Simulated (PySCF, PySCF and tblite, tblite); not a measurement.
# C₆H₁₆O₂Si: conformers and averaged spectra, part 2 of 4

PySCF and tblite. Atoms count from 0.

## 6. Shieldings, conformer 1: B3LYP/6-31G*

The job: settings as JSON, then the geometry in Å.

```
{"job": {"xc": "B3LYP", "basis": "6-31G*", "kind": "nmr", "pop": true}, "charge": 0, "multiplicity": 1}
C      3.385354     1.297441    -0.517728
C      2.185598     0.806615     0.278251
O      1.507185    -0.175537    -0.462365
Si     0.048733    -0.829845    -0.198448
C     -0.268398    -1.880931    -1.745722
C     -0.026500    -1.893938     1.387809
O     -0.981741     0.433486    -0.060573
C     -2.376239     0.420778     0.092088
C     -2.889098     1.850825     0.175234
H      4.052586     0.466450    -0.730488
H      3.053029     1.723155    -1.460518
H      3.923798     2.054046     0.046724
H      2.513748     0.373262     1.231241
H      1.504734     1.636402     0.494422
H      0.467881    -2.668757    -1.854325
H     -0.235696    -1.274472    -2.645277
H     -1.246451    -2.350000    -1.697679
H      0.056284    -1.274868     2.278411
H      0.779988    -2.619884     1.419786
H     -0.959433    -2.445504     1.462540
H     -2.831220    -0.095279    -0.761946
H     -2.641755    -0.131299     1.001876
H     -2.452463     2.353116     1.034380
H     -3.971344     1.853485     0.272364
H     -2.609514     2.395397    -0.722554
```

The log of the run:

```text
coarse grid: 20232 points
cycle   1  E = -678.1576537272  dE =  8.323e-01  |g| = 1.071e+00  |ddm| = 4.245e+00
cycle   2  E = -677.8781739540  dE =  2.795e-01  |g| = 1.606e+00  |ddm| = 2.609e+00
cycle   3  E = -678.3899739608  dE = -5.118e-01  |g| = 1.928e-01  |ddm| = 1.780e+00
cycle   4  E = -678.3979103269  dE = -7.936e-03  |g| = 4.288e-02  |ddm| = 1.889e-01
cycle   5  E = -678.3983621233  dE = -4.518e-04  |g| = 4.926e-03  |ddm| = 3.808e-02
cycle   6  E = -678.3983668348  dE = -4.711e-06  |g| = 1.922e-03  |ddm| = 5.483e-03
final grid: 187544 points
cycle   7  E = -678.3104800167  dE = -2.417e-05  |g| = 8.823e-03  |ddm| = 1.991e-02
cycle   8  E = -678.3104679441  dE =  1.207e-05  |g| = 1.170e-02  |ddm| = 1.691e-02
cycle   9  E = -678.3104989242  dE = -3.098e-05  |g| = 1.515e-03  |ddm| = 9.567e-03
cycle  10  E = -678.3104993875  dE = -4.633e-07  |g| = 1.466e-04  |ddm| = 1.506e-03
cycle  11  E = -678.3104993915  dE = -3.950e-09  |g| = 5.452e-05  |ddm| = 1.921e-04
cycle  12  E = -678.3104993921  dE = -6.419e-10  |g| = 2.157e-05  |ddm| = 7.889e-05
converged SCF energy = -678.3104993921

GIAO shielding tensors (ppm)
atom      isotropic    diamagn.    paramagn.     s11        s22        s33       span
  0 C      172.155     248.005     -75.850    155.900    170.218    190.347     34.447
  1 C      134.819     242.615    -107.796    108.555    123.012    172.892     64.337
  2 O      275.776     392.242    -116.465    229.737    282.290    315.302     85.565
  3 Si     423.537     883.784    -460.247    401.670    433.363    435.580     33.911
  4 C      192.379     252.154     -59.775    185.138    190.248    201.750     16.612
  5 C      193.661     252.845     -59.183    186.739    192.866    201.378     14.639
  6 O      278.500     398.595    -120.095    246.755    264.805    323.939     77.184
  7 C      134.769     239.591    -104.822    109.725    122.030    172.552     62.827
  8 C      172.175     248.094     -75.919    156.085    170.165    190.276     34.190
  9 H       31.108      29.878       1.230     27.552     29.781     35.990      8.438
 10 H       31.102      30.657       0.445     27.453     30.213     35.640      8.187
 11 H       31.600      29.107       2.492     27.877     29.016     37.906     10.029
 12 H       28.414      31.431      -3.016     22.675     29.408     33.161     10.486
 13 H       28.113      32.627      -4.514     21.985     29.951     32.405     10.420
 14 H       32.549      31.227       1.322     28.686     30.325     38.637      9.952
 15 H       32.548      32.202       0.345     28.637     30.106     38.899     10.262
 16 H       32.737      31.612       1.125     28.569     31.025     38.617     10.048
 17 H       32.492      33.041      -0.549     28.617     30.370     38.490      9.872
 18 H       32.626      31.500       1.126     28.750     30.156     38.972     10.222
 19 H       32.519      31.840       0.679     28.631     30.724     38.203      9.572
 20 H       28.417      30.464      -2.047     22.565     29.596     33.090     10.526
 21 H       28.458      30.819      -2.361     22.668     29.775     32.931     10.263
 22 H       31.079      30.765       0.314     27.587     29.993     35.659      8.072
 23 H       31.570      28.843       2.727     27.839     28.972     37.899     10.060
 24 H       31.048      30.537       0.511     27.557     29.850     35.737      8.180
```

It took 31 s on 1 thread of Intel Xeon 6975P-C, shared host; peak memory 0.87 GiB.

This run: HOMO -7.04 eV, LUMO 1.99 eV; dipole 1.28 D.

The fields below are evaluated on a grid from the run's orbitals.

Frontier orbitals at B3LYP/6-31G*, with the share of their density that lies nearest to each atom:

| orbital | energy (eV) | lies on |
| --- | --- | --- |
| HOMO | -7.04 | O6 27 %; C5 17 %; C4 13 % |
| LUMO | 1.99 | H19, H20, H21 about 10 % each; H16, H17, H18 about 7 % each; O6 7 % |

ELF in a plane through or near 8 of the atoms.

Ten even steps from '0' (0.00) to '9' (1.00):
```
0000000000000000000000000000
0000000000000000000000000000
0000000000000000000000000000
0000000000000000000000000000
0000353000000000013322330000
0001787200031000025657992000
0001899520483000025239995000
0000374164550057216559993000
0001786384310078744741110000
0006999435775175672650000000
0005999007447017525871000000
0000562028872751101430000000
0000000014421124100000000000
0000000000002453000000000000
0000000000000110000000000000
0000000000000000000000000000
0000000000000000000000000000
0000000000000000000000000000
0000000000000000000000000000
0000000000000000000000000000
```
The map spans 13.4 Å across and 10.8 Å up, centred on the molecule. Atoms in the plane (x, y in Å): C0 (-3.4, 1.2), O2 (-1.5, -0.2), Si3 (0.0, -0.8), O6 (1.0, 0.5), C7 (2.4, 0.5), C8 (2.9, 1.9), H9 (-4.1, 0.3), H23 (3.9, 1.9).

On the surface of density 0.002 e/bohr³ the electrostatic potential runs from -1.34 V near O2 to 0.62 V near H19.

## 7. Shieldings, conformer 2: B3LYP/6-31G*

The job: settings as JSON, then the geometry in Å.

```
{"job": {"xc": "B3LYP", "basis": "6-31G*", "kind": "nmr", "pop": false}, "charge": 0, "multiplicity": 1}
C     -3.322647     1.690563    -0.099695
C     -2.575204     0.365739    -0.109457
O     -1.199945     0.605908    -0.036354
Si    -0.017424    -0.503709    -0.017940
C     -0.129673    -1.669493     1.492805
C      0.016738    -1.566641    -1.606271
O      1.238557     0.517789     0.075627
C      2.594009     0.179660     0.128284
C      3.429768     1.447991     0.212125
H     -4.393834     1.516453    -0.156187
H     -3.094636     2.234671     0.812525
H     -3.011269     2.294108    -0.947604
H     -2.886838    -0.251302     0.742488
H     -2.803197    -0.190790    -1.027041
H     -0.152228    -1.095856     2.416304
H      0.718640    -2.345617     1.551269
H     -1.026365    -2.282347     1.469211
H      0.079594    -0.933601    -2.488165
H     -0.876290    -2.176957    -1.707337
H      0.868956    -2.240010    -1.628400
H      2.781103    -0.456287     1.002579
H      2.865047    -0.393932    -0.766834
H      4.486571     1.198261     0.253583
H      3.158237     2.009184     1.101797
H      3.241396     2.070360    -0.658182
```

The log of the run:

```text
coarse grid: 20232 points
cycle   1  E = -678.1483691768  dE =  8.666e-01  |g| = 1.081e+00  |ddm| = 4.251e+00
cycle   2  E = -677.8299566881  dE =  3.184e-01  |g| = 1.671e+00  |ddm| = 2.710e+00
cycle   3  E = -678.3841047608  dE = -5.541e-01  |g| = 2.106e-01  |ddm| = 1.887e+00
cycle   4  E = -678.3937439404  dE = -9.639e-03  |g| = 4.599e-02  |ddm| = 2.071e-01
cycle   5  E = -678.3942638216  dE = -5.199e-04  |g| = 4.882e-03  |ddm| = 4.014e-02
cycle   6  E = -678.3942692230  dE = -5.401e-06  |g| = 7.930e-04  |ddm| = 5.486e-03
final grid: 187544 points
cycle   7  E = -678.3055226658  dE = -2.837e-05  |g| = 8.178e-03  |ddm| = 2.141e-02
cycle   8  E = -678.3055143534  dE =  8.312e-06  |g| = 1.026e-02  |ddm| = 1.540e-02
cycle   9  E = -678.3055395189  dE = -2.517e-05  |g| = 1.235e-03  |ddm| = 8.276e-03
cycle  10  E = -678.3055398243  dE = -3.054e-07  |g| = 1.598e-04  |ddm| = 1.314e-03
cycle  11  E = -678.3055398289  dE = -4.532e-09  |g| = 4.732e-05  |ddm| = 1.779e-04
cycle  12  E = -678.3055398294  dE = -5.691e-10  |g| = 8.649e-06  |ddm| = 6.581e-05
converged SCF energy = -678.3055398294

GIAO shielding tensors (ppm)
atom      isotropic    diamagn.    paramagn.     s11        s22        s33       span
  0 C      172.257     247.918     -75.661    156.079    170.300    190.390     34.311
  1 C      135.563     239.940    -104.377    111.172    123.080    172.437     61.265
  2 O      280.804     396.118    -115.313    259.234    259.509    323.670     64.437
  3 Si     419.371     884.215    -464.844    397.830    412.956    447.327     49.496
  4 C      193.649     253.022     -59.373    183.754    191.201    205.991     22.237
  5 C      193.640     253.026     -59.385    183.760    191.186    205.975     22.215
  6 O      280.803     396.115    -115.312    259.208    259.511    323.690     64.482
  7 C      135.560     239.944    -104.384    111.181    123.063    172.437     61.256
  8 C      172.256     247.898     -75.642    156.071    170.294    190.403     34.332
  9 H       31.610      28.637       2.973     27.857     29.048     37.924     10.068
 10 H       31.057      30.373       0.684     27.469     29.920     35.784      8.315
 11 H       31.057      30.372       0.685     27.467     29.919     35.784      8.317
 12 H       28.483      30.733      -2.249     22.557     29.826     33.068     10.511
 13 H       28.483      30.732      -2.249     22.557     29.825     33.068     10.512
 14 H       32.691      32.548       0.143     28.938     29.731     39.403     10.465
 15 H       32.509      32.038       0.470     28.628     30.735     38.163      9.535
 16 H       32.510      32.041       0.468     28.629     30.742     38.159      9.530
 17 H       32.689      32.544       0.145     28.936     29.727     39.404     10.468
 18 H       32.509      32.040       0.469     28.629     30.742     38.157      9.528
 19 H       32.508      32.038       0.471     28.629     30.737     38.160      9.531
 20 H       28.481      30.727      -2.245     22.557     29.819     33.067     10.510
 21 H       28.481      30.727      -2.246     22.557     29.819     33.068     10.511
 22 H       31.610      28.632       2.978     27.857     29.046     37.927     10.069
 23 H       31.058      30.371       0.687     27.469     29.921     35.783      8.315
 24 H       31.056      30.368       0.688     27.466     29.918     35.782      8.316
```

It took 21 s on 1 thread of Intel Xeon 6975P-C, shared host; peak memory 0.9 GiB.

In short: HOMO -7.03 eV, LUMO 1.89 eV; dipole 1.67 D.

## 8. Shieldings, conformer 3: B3LYP/6-31G*

The job: settings as JSON, then the geometry in Å.

```
{"job": {"xc": "B3LYP", "basis": "6-31G*", "kind": "nmr", "pop": false}, "charge": 0, "multiplicity": 1}
C     -2.784886     1.859567     0.063350
C     -1.816608     0.894695     0.731594
O     -1.348197    -0.028575    -0.219007
Si    -0.083913    -1.058828    -0.097399
C     -0.198161    -2.260618     1.366403
C     -0.128823    -1.898555    -1.798187
O      1.320966    -0.289529     0.233031
C      1.942801     0.743069    -0.489902
C      3.037742     1.367496     0.362445
H     -2.278541     2.410193    -0.725272
H     -3.608512     1.305138    -0.378275
H     -3.176611     2.561803     0.794403
H     -0.972249     1.441729     1.168363
H     -2.321031     0.351333     1.539790
H     -0.122051    -1.740424     2.316379
H      0.590419    -3.003753     1.337916
H     -1.147158    -2.786339     1.350417
H      0.728283    -2.552758    -1.919027
H     -0.107362    -1.170041    -2.602942
H     -1.022116    -2.499049    -1.926069
H      2.370291     0.328054    -1.410721
H      1.200957     1.499611    -0.773246
H      3.546079     2.149069    -0.195945
H      3.757881     0.606092     0.649574
H      2.609865     1.794765     1.265700
```

The log of the run:

```text
coarse grid: 20232 points
cycle   1  E = -678.1600500446  dE =  8.216e-01  |g| = 1.067e+00  |ddm| = 4.246e+00
cycle   2  E = -677.8945300465  dE =  2.655e-01  |g| = 1.581e+00  |ddm| = 2.571e+00
cycle   3  E = -678.3918527738  dE = -4.973e-01  |g| = 1.836e-01  |ddm| = 1.733e+00
cycle   4  E = -678.3989304328  dE = -7.078e-03  |g| = 4.176e-02  |ddm| = 1.783e-01
cycle   5  E = -678.3993592196  dE = -4.288e-04  |g| = 4.660e-03  |ddm| = 3.744e-02
cycle   6  E = -678.3993639486  dE = -4.729e-06  |g| = 9.975e-04  |ddm| = 4.826e-03
final grid: 187544 points
cycle   7  E = -678.3124519151  dE = -2.494e-05  |g| = 7.965e-03  |ddm| = 1.867e-02
cycle   8  E = -678.3124446463  dE =  7.269e-06  |g| = 9.852e-03  |ddm| = 1.513e-02
cycle   9  E = -678.3124682675  dE = -2.362e-05  |g| = 1.091e-03  |ddm| = 7.978e-03
cycle  10  E = -678.3124685015  dE = -2.339e-07  |g| = 1.598e-04  |ddm| = 1.164e-03
cycle  11  E = -678.3124685059  dE = -4.451e-09  |g| = 4.622e-05  |ddm| = 1.701e-04
cycle  12  E = -678.3124685065  dE = -5.366e-10  |g| = 9.153e-06  |ddm| = 6.278e-05
converged SCF energy = -678.3124685065

GIAO shielding tensors (ppm)
atom      isotropic    diamagn.    paramagn.     s11        s22        s33       span
  0 C      172.163     248.157     -75.995    155.887    170.472    190.129     34.242
  1 C      134.580     242.231    -107.652    108.586    122.693    172.460     63.875
  2 O      274.342     394.134    -119.792    237.518    275.284    310.225     72.707
  3 Si     421.898     883.458    -461.560    408.903    413.557    443.233     34.331
  4 C      192.851     251.913     -59.061    183.884    193.485    201.185     17.301
  5 C      192.863     251.992     -59.129    183.894    193.505    201.190     17.296
  6 O      274.363     393.945    -119.582    237.582    275.313    310.194     72.612
  7 C      134.567     242.372    -107.805    108.576    122.664    172.461     63.886
  8 C      172.166     248.138     -75.972    155.884    170.484    190.130     34.245
  9 H       31.088      31.110      -0.022     27.427     30.401     35.437      8.010
 10 H       31.053      30.024       1.030     27.534     29.674     35.951      8.417
 11 H       31.555      29.305       2.250     27.863     28.920     37.882     10.019
 12 H       28.190      32.749      -4.559     22.500     29.596     32.473      9.972
 13 H       28.375      30.974      -2.600     22.691     29.325     33.108     10.417
 14 H       32.355      32.557      -0.202     28.287     30.685     38.093      9.806
 15 H       32.542      31.080       1.461     28.592     30.358     38.676     10.083
 16 H       32.896      31.092       1.804     28.809     30.412     39.466     10.657
 17 H       32.896      31.137       1.759     28.809     30.414     39.466     10.657
 18 H       32.356      32.648      -0.292     28.288     30.686     38.093      9.805
 19 H       32.541      31.119       1.422     28.592     30.355     38.677     10.085
 20 H       28.374      31.062      -2.688     22.689     29.326     33.106     10.417
 21 H       28.190      32.814      -4.625     22.496     29.600     32.473      9.977
 22 H       31.555      29.318       2.237     27.863     28.920     37.881     10.018
 23 H       31.054      30.015       1.039     27.534     29.676     35.951      8.416
 24 H       31.088      31.080       0.008     27.428     30.397     35.439      8.012
```

Wall time 21 s (1 thread of Intel Xeon 6975P-C, shared host); peak memory 0.91 GiB.

In short: HOMO -7.24 eV, LUMO 1.90 eV; dipole 0.79 D.

## 9. Shieldings, conformer 4: B3LYP/6-31G*

The job: settings as JSON, then the geometry in Å.

```
{"job": {"xc": "B3LYP", "basis": "6-31G*", "kind": "nmr", "pop": false}, "charge": 0, "multiplicity": 1}
C     -2.758142     1.664378    -0.951468
C     -2.077497     0.844021     0.134870
O     -1.388782    -0.230617    -0.450731
Si    -0.059170    -1.043325     0.037986
C     -0.201041    -1.511083     1.885631
C      0.045285    -2.521536    -1.127604
O      1.329439    -0.230365    -0.240109
C      1.775017     1.003948     0.257695
C      3.228178     1.216062    -0.140167
H     -3.437564     1.032781    -1.516959
H     -3.315903     2.484308    -0.506750
H     -2.013862     2.066574    -1.633821
H     -1.387769     1.477247     0.706503
H     -2.825731     0.444619     0.831292
H     -0.303249    -0.626144     2.510887
H      0.673516    -2.053560     2.231342
H     -1.067751    -2.137790     2.072671
H     -0.726721    -3.246752    -0.900051
H      1.005646    -3.013781    -1.035408
H     -0.077733    -2.217337    -2.160253
H      1.151015     1.807493    -0.154865
H      1.676200     1.023603     1.350434
H      3.844062     0.422679     0.274355
H      3.581777     2.174659     0.230260
H      3.319845     1.194065    -1.222498
```

The log of the run:

```text
coarse grid: 20232 points
cycle   1  E = -678.1553831168  dE =  8.292e-01  |g| = 1.074e+00  |ddm| = 4.244e+00
cycle   2  E = -677.8759397813  dE =  2.794e-01  |g| = 1.606e+00  |ddm| = 2.610e+00
cycle   3  E = -678.3899240538  dE = -5.140e-01  |g| = 1.874e-01  |ddm| = 1.777e+00
cycle   4  E = -678.3973548198  dE = -7.431e-03  |g| = 4.335e-02  |ddm| = 1.846e-01
cycle   5  E = -678.3978170850  dE = -4.623e-04  |g| = 4.814e-03  |ddm| = 3.866e-02
cycle   6  E = -678.3978222028  dE = -5.118e-06  |g| = 1.204e-03  |ddm| = 5.405e-03
final grid: 187544 points
cycle   7  E = -678.3103929798  dE = -2.803e-05  |g| = 7.923e-03  |ddm| = 1.989e-02
cycle   8  E = -678.3103860019  dE =  6.978e-06  |g| = 9.758e-03  |ddm| = 1.522e-02
cycle   9  E = -678.3104091823  dE = -2.318e-05  |g| = 1.101e-03  |ddm| = 7.952e-03
cycle  10  E = -678.3104094254  dE = -2.431e-07  |g| = 1.706e-04  |ddm| = 1.215e-03
cycle  11  E = -678.3104094305  dE = -5.082e-09  |g| = 5.057e-05  |ddm| = 1.806e-04
cycle  12  E = -678.3104094311  dE = -6.319e-10  |g| = 8.783e-06  |ddm| = 6.510e-05
converged SCF energy = -678.3104094311

GIAO shielding tensors (ppm)
atom      isotropic    diamagn.    paramagn.     s11        s22        s33       span
  0 C      171.812     248.167     -76.355    155.399    169.875    190.162     34.763
  1 C      132.571     241.863    -109.292    105.905    120.537    171.271     65.366
  2 O      268.520     393.892    -125.372    214.894    274.327    316.340    101.446
  3 Si     424.726     882.984    -458.258    410.860    414.360    448.958     38.098
  4 C      195.356     252.537     -57.181    186.490    198.941    200.638     14.149
  5 C      191.415     251.563     -60.148    184.915    188.601    200.729     15.814
  6 O      263.390     393.158    -129.768    203.179    274.222    312.771    109.592
  7 C      133.432     243.255    -109.823    106.638    122.156    171.502     64.864
  8 C      171.710     247.935     -76.226    154.817    169.883    190.430     35.613
  9 H       31.010      29.933       1.077     27.546     29.517     35.969      8.424
 10 H       31.589      29.341       2.248     27.956     28.932     37.879      9.923
 11 H       31.031      31.246      -0.215     27.298     30.609     35.187      7.889
 12 H       28.217      33.052      -4.835     22.817     29.529     32.307      9.490
 13 H       28.258      30.584      -2.326     22.844     28.894     33.035     10.191
 14 H       32.195      33.264      -1.069     28.160     30.761     37.664      9.504
 15 H       32.694      31.431       1.263     28.619     30.224     39.241     10.622
 16 H       32.681      31.308       1.373     28.790     30.146     39.109     10.319
 17 H       32.852      30.854       1.997     28.705     30.658     39.191     10.487
 18 H       32.741      31.231       1.510     28.414     30.825     38.984     10.569
 19 H       32.416      32.001       0.415     28.332     30.456     38.459     10.127
 20 H       28.128      32.768      -4.640     21.938     30.088     32.358     10.420
 21 H       28.254      32.365      -4.111     22.802     29.582     32.379      9.577
 22 H       31.129      30.111       1.018     27.490     30.076     35.821      8.331
 23 H       31.578      29.284       2.293     27.888     29.032     37.813      9.924
 24 H       31.020      30.374       0.646     27.513     29.800     35.745      8.232
```

Run time: 21 s. Hardware: 1 thread of Intel Xeon 6975P-C, shared host; peak memory 0.91 GiB.

In short: HOMO -7.17 eV, LUMO 1.71 eV; dipole 1.88 D.

[end of part 2 of 4]
